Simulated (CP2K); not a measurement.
**C2H2AlCl (SMILES Cl[C]1=[CH][AlH]1) at MNDO**

What is the vertical singlet–triplet gap of C2H2AlCl at MNDO? 

The results are computed with CP2K 2026.2.

4 further runs of the same task are left out: 1 that didn't finish, 3 set aside as unsound or not needed.

**1. Starting point**

C2H2AlCl: 6 atoms, total charge 0, spin state singlet. SMILES: `Cl[C]1=[CH][AlH]1`. The shape comes from GFN2-xTB, which is rough for such elements, and wasn't checked as a minimum.

Bond lengths: Cl1–C2 1.739 Å, C2–C3 1.387 Å, C2–Al4 1.950 Å, C3–Al4 1.932 Å, C3–H5 1.086 Å, Al4–H6 1.558 Å. Angles: Cl1–C2–C3 122.2°, Cl1–C2–Al4 169.4°, C3–C2–Al4 68.4°, C2–C3–Al4 69.7°, C2–Al4–C3 41.9°, C2–C3–H5 126.9°, Al4–C3–H5 163.4°, C2–Al4–H6 157.7°, C3–Al4–H6 160.4°.

**2. Energy and gradient at MNDO**

job.inp

```
&FORCE_EVAL
   METHOD QUICKSTEP
   &DFT
      &QS
         METHOD MNDO
         EPS_DEFAULT 1.0E-10
         &SE
            &COULOMB
               CUTOFF [angstrom] 50
               RC_RANGE [angstrom] 0
            &END
            &EXCHANGE
               CUTOFF [angstrom] 50
               RC_RANGE [angstrom] 0
            &END
         &END
      &END
      &POISSON
         PERIODIC NONE
         POISSON_SOLVER ANALYTIC
      &END
      &SCF
         SCF_GUESS ATOMIC
         EPS_SCF 1.0E-06
         MAX_SCF 100
         ADDED_MOS 4
         &DIAGONALIZATION
            ALGORITHM STANDARD
         &END
         &MIXING
            METHOD DIRECT_P_MIXING
            ALPHA 0.4
         &END
      &END
      &PRINT
         &MOMENTS
            PERIODIC F
            REFERENCE COM
            MAX_MOMENT 1
         &END
         &MO ON
            ENERGIES T
            OCCUPATION_NUMBERS T
            NDIGITS 6
            &EACH
               QS_SCF 0
            &END
            ADD_LAST NUMERIC
         &END
         &HIRSHFELD OFF
         &END
      &END
   &END
   &SUBSYS
      &CELL
         ABC 11.1 13 8.8
         PERIODIC NONE
      &END
      &COORD
         Cl    -0.524760    -2.446830     0.130540
         C     -0.365190    -0.719360     0.009100
         C      0.855270    -0.077900     0.160360
         Al    -0.537260     1.211160    -0.205110
         H      1.814970    -0.543190     0.366170
         H     -1.243030     2.576130    -0.461070
      &END
      &TOPOLOGY
         &CENTER_COORDINATES
         &END
      &END
   &END
   # extra output
   &PRINT
      &FORCES ON
      &END
   &END
&END

&GLOBAL
   PROJECT job
   RUN_TYPE ENERGY_FORCE
   PRINT_LEVEL MEDIUM
&END
```

Command:

```sh
$ OMP_NUM_THREADS=1 cp2k.psmp job.inp > job.out
```

Log:

```text
CP2K| version string:                                       CP2K version 2026.2
[...]
 GLOBAL| Method name                                                        CP2K
[...]
 GLOBAL| Run type                                                   ENERGY_FORCE
[...]
                             - Atoms:                                          6
[...]
                             - Spherical basis functions:                     18
[...]
 Number of electrons:                                                         20
[...]
     1 P_Mix/Diag. 0.40E+00    0.0     0.88701234       -21.0857175515 -2.11E+01
[...]
    18 DIIS/Diag.  0.29E-06    0.0     0.00000083       -25.1134092436 -3.48E-11
  *** SCF run converged in    18 steps ***
  Core-core repulsion energy [eV]:                            882.12788435869300
  Core Hamiltonian energy [eV]:                             -1100.24809368695810
  Two-electron integral energy [eV]:                         -930.50081909482753
  Electronic energy [eV]:                                   -1565.49850323437181
  Total energy [eV]:                                         -683.37061887567893
  Atomic reference energy [eV]:                               686.45933578800282
  Heat of formation [kcal/mol]:                                71.22750973918335
[...]
 SE_DIPOLE| Moment [Debye]          0.26839913      -3.42524782       0.36672096
 SE_DIPOLE| Derivative [a.u.]       0.00000000       0.00000000       0.00000000
 ENERGY| Total FORCE_EVAL ( QS ) energy [hartree]            -25.113409243648452
 FORCES| Atomic forces [hartree/bohr]
 FORCES|   Atom     x               y               z               |f|
 FORCES|      1 -1.02837520E-02  5.69304012E-03 -2.03928996E-03   1.19300027E-02
 FORCES|      2  2.64650078E-02  6.44267213E-02 -2.09613792E-03   6.96820842E-02
 FORCES|      3 -6.14001204E-02  2.31413863E-02 -1.30410262E-02   6.68996779E-02
 FORCES|      4  3.05872609E-02 -6.74513564E-02  1.18529876E-02   7.50050620E-02
 FORCES|      5 -4.37829884E-03  1.23304191E-02 -1.72866784E-03   1.31983722E-02
 FORCES|      6  1.90099025E-02 -3.81402104E-02  7.05213425E-03   4.31947293E-02
 FORCES| Sum     1.11022302E-16  1.38777878E-16  2.77555756E-17
 FORCES| Total atomic force                                       1.79876688E-16
[...]
```

Run time: 1.2 s. Hardware: 1 thread of AMD EPYC 7R43 (Zen 3), shared host; peak memory 0.18 GiB.

**3. The triplet at the same level**

job.inp

```
&GLOBAL
  PROJECT job
  RUN_TYPE ENERGY_FORCE
  PRINT_LEVEL MEDIUM
&END GLOBAL
&FORCE_EVAL
  METHOD QUICKSTEP
  &DFT
    MULTIPLICITY 3
    UKS T
    &QS
      METHOD MNDO
      EPS_DEFAULT 1.0E-10
      &SE
        &COULOMB
          CUTOFF [angstrom] 50
          RC_RANGE [angstrom] 0
        &END COULOMB
        &EXCHANGE
          CUTOFF [angstrom] 50
          RC_RANGE [angstrom] 0
        &END EXCHANGE
      &END SE
    &END QS
    ! isolated system
    &POISSON
      PERIODIC NONE
      POISSON_SOLVER ANALYTIC
    &END POISSON
    ! self-consistent field
    &SCF
      SCF_GUESS ATOMIC
      EPS_SCF 1.0E-06
      MAX_SCF 30
      &OT
        MINIMIZER DIIS
        PRECONDITIONER FULL_SINGLE_INVERSE
      &END OT
      &OUTER_SCF
        EPS_SCF 1.0E-06
        MAX_SCF 8
      &END OUTER_SCF
    &END SCF
    &PRINT
      &MOMENTS
        PERIODIC F
        REFERENCE COM
        MAX_MOMENT 1
      &END MOMENTS
      &MO_CUBES
        NLUMO 1
        NHOMO -1
        WRITE_CUBE F
      &END MO_CUBES
      &HIRSHFELD OFF
      &END HIRSHFELD
    &END PRINT
  &END DFT
  ! atoms, cell and kinds
  &SUBSYS
    ! box in angstrom
    &CELL
      ABC 11.1 13 8.8
      PERIODIC NONE
    &END CELL
    &COORD
      Cl    -0.524760    -2.446830     0.130540
      C     -0.365190    -0.719360     0.009100
      C      0.855270    -0.077900     0.160360
      Al    -0.537260     1.211160    -0.205110
      H      1.814970    -0.543190     0.366170
      H     -1.243030     2.576130    -0.461070
    &END COORD
    &TOPOLOGY
      &CENTER_COORDINATES
      &END CENTER_COORDINATES
    &END TOPOLOGY
  &END SUBSYS
  &PRINT
    &FORCES ON
    &END FORCES
  &END PRINT
&END FORCE_EVAL
```

Command:

```sh
$ OMP_NUM_THREADS=1 cp2k.psmp job.inp > job.out
```

Log:

```text
CP2K| version string:                                       CP2K version 2026.2
[...]
 GLOBAL| Method name                                                        CP2K
[...]
 GLOBAL| Run type                                                   ENERGY_FORCE
[...]
                             - Atoms:                                          6
[...]
                             - Spherical basis functions:                     18
[...]
 Number of electrons:                                                         11
[...]
     1 OT DIIS     0.80E-01    0.0     0.19376732       -21.2650238601 -2.13E+01
[...]
     8 OT DIIS     0.80E-01    0.0     0.00000093       -25.0403662269 -3.08E-10
  *** SCF run converged in     8 steps ***
  Core-core repulsion energy [eV]:                            882.12788435869300
  Core Hamiltonian energy [eV]:                             -1097.63141231697705
  Two-electron integral energy [eV]:                         -931.75897870092433
  Electronic energy [eV]:                                   -1563.51090166743916
  Total energy [eV]:                                         -681.38301730874616
  Atomic reference energy [eV]:                               686.45933578800282
  Heat of formation [kcal/mol]:                               117.06269437570518
[...]
 SE_DIPOLE| Moment [Debye]          0.53198134      -3.92499398       0.46115452
 SE_DIPOLE| Derivative [a.u.]       0.00000000       0.00000000       0.00000000
 *** WARNING in qs_scf_post_se.F:140 :: Printing of MO cube files not ***
 *** implemented for Semi-Empirical method.                           ***
 ENERGY| Total FORCE_EVAL ( QS ) energy [hartree]            -25.040366226958383
 FORCES| Atomic forces [hartree/bohr]
 FORCES|   Atom     x               y               z               |f|
 FORCES|      1 -8.52915963E-03  1.56221311E-02 -2.83410508E-03   1.80230324E-02
 FORCES|      2 -9.60233330E-02 -1.84933017E-02 -1.50897538E-02   9.89453554E-02
 FORCES|      3  7.07674964E-02  7.61357648E-02  4.87083192E-03   1.04059686E-01
 FORCES|      4  1.92530515E-02 -4.75257887E-02  7.75838683E-03   5.18610948E-02
 FORCES|      5 -4.57034511E-03  1.25058651E-02 -1.79325574E-03   1.34350468E-02
 FORCES|      6  1.91022899E-02 -3.82446706E-02  7.08789583E-03   4.33334810E-02
 FORCES| Sum    -1.11022302E-16  2.15105711E-16  1.38777878E-17
 FORCES| Total atomic force                                       2.42464454E-16
[...]
```

It took 3.9 s on 1 thread of AMD EPYC 7R43 (Zen 3), shared host; peak memory 0.18 GiB.

**4. Outcome**

Level: MNDO.

| quantity | value |
| --- | --- |
| singlet: total energy | -25.11341 Eh |
| singlet: dipole moment | 3.46 D |
| singlet: HOMO energy | -9.50 eV |
| singlet: LUMO energy | -0.22 eV |
| singlet: HOMO–LUMO gap | 9.28 eV |
| singlet: heat of formation at this unrelaxed shape | 71.2 kcal/mol |
| singlet: largest force on an atom | 3.857 eV/Å |
| triplet: total energy | -25.04037 Eh |
| triplet: dipole moment | 3.99 D |
| triplet: heat of formation at this unrelaxed shape | 117.1 kcal/mol |
| triplet: largest force on an atom | 5.351 eV/Å |
| vertical energy of the triplet above the singlet | 1.988 eV |

In words: At this shape the triplet lies 1.99 eV (192 kJ/mol) above the singlet. The largest force (singlet) is 3.86 eV/Å: the shape isn't a stationary point for this species at this level.
